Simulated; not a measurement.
This script makes the interaction energy of a dimer with the counterpoise correction of CH4BN, SMILES BN=C with the DFT code, driven from Python.

Script `dimer_ch4bn.py`:
```python
'''Interaction energy of two CH4BN molecules, with the counterpoise correction.'''

import dft as az

FIRST = [
    ('B', (-0.9732, 0.2404, -0.6315)),
    ('N', (-0.1429, -0.7277, 0.0515)),
    ('C', (0.9177, -0.3879, 0.6313)),
    ('H', (-1.9401, -0.0603, -1.1783)),
    ('H', (-0.7289, 1.4244, -0.6805)),
    ('H', (1.5509, -1.1346, 1.1296)),
    ('H', (1.3168, 0.6457, 0.6777)),
]
SECOND = [
    ('B', (4.3939, 0.7964, 4.3046)),
    ('N', (3.113, 1.4327, 4.0869)),
    ('C', (2.3441, 1.0597, 3.167)),
    ('H', (5.1135, 1.1379, 5.1352)),
    ('H', (4.8064, -0.1327, 3.6484)),
    ('H', (1.3826, 1.5633, 2.9981)),
    ('H', (2.5562, 0.2397, 2.4511)),
]

def energy(atoms, ghosts=()):
    molecule = az.Crystal.molecule()
    for symbol, xyz in atoms:
        molecule = molecule.atom(symbol, xyz)
    calc = (
        molecule.calculation()
        .basis(gaussian='def2-SVP')
        .correlation('mp2')
    )
    deck = calc.input()
    if ghosts:
        deck = deck.set(az.key.basis.gaussian.ghost_atoms, [{'symbol': s, 'position_ang': list(xyz)} for s, xyz in ghosts])
    return az.Session.from_dict(deck).plan().execute().report['free_energy_ev']

# ghost atoms carry the functions of the partner
both = energy(FIRST + SECOND)
alone = energy(FIRST) + energy(SECOND)
ghosted = energy(FIRST, SECOND) + energy(SECOND, FIRST)
print(f'dimer {both:.6f} eV')
print(f'interaction, uncorrected   {96.485332 * (both - alone):8.3f} kJ/mol')
print(f'interaction, counterpoise  {96.485332 * (both - ghosted):8.3f} kJ/mol')
print(f'basis-set superposition    {96.485332 * (alone - ghosted):8.3f} kJ/mol')
```

How large is the interaction at this pose, and how much of it is basis-set superposition?

Uncorrected it is 7.060 kJ/mol, with the counterpoise correction 9.561 kJ/mol; the difference, 2.50 kJ/mol, is the superposition error. In this basis both values are repulsive.

The output:

Output of `python dimer_ch4bn.py`:
```text
dimer -6507.724529 eV
interaction, uncorrected      7.060 kJ/mol
interaction, counterpoise     9.561 kJ/mol
basis-set superposition       2.501 kJ/mol
```

Reading the output:
- Total energies depend on the basis set; only differences at equal settings carry meaning.
- The dimer is a generated trial pose of unrelaxed monomers, not a minimum, so the figure is no binding energy, and the basis set is small.
- Timing: 6.2 s on 1 thread of Arm Neoverse V1, with other jobs on the host, peak memory 0.27 GiB.

(Lines on the test bed's own set-up are left out of the output.)
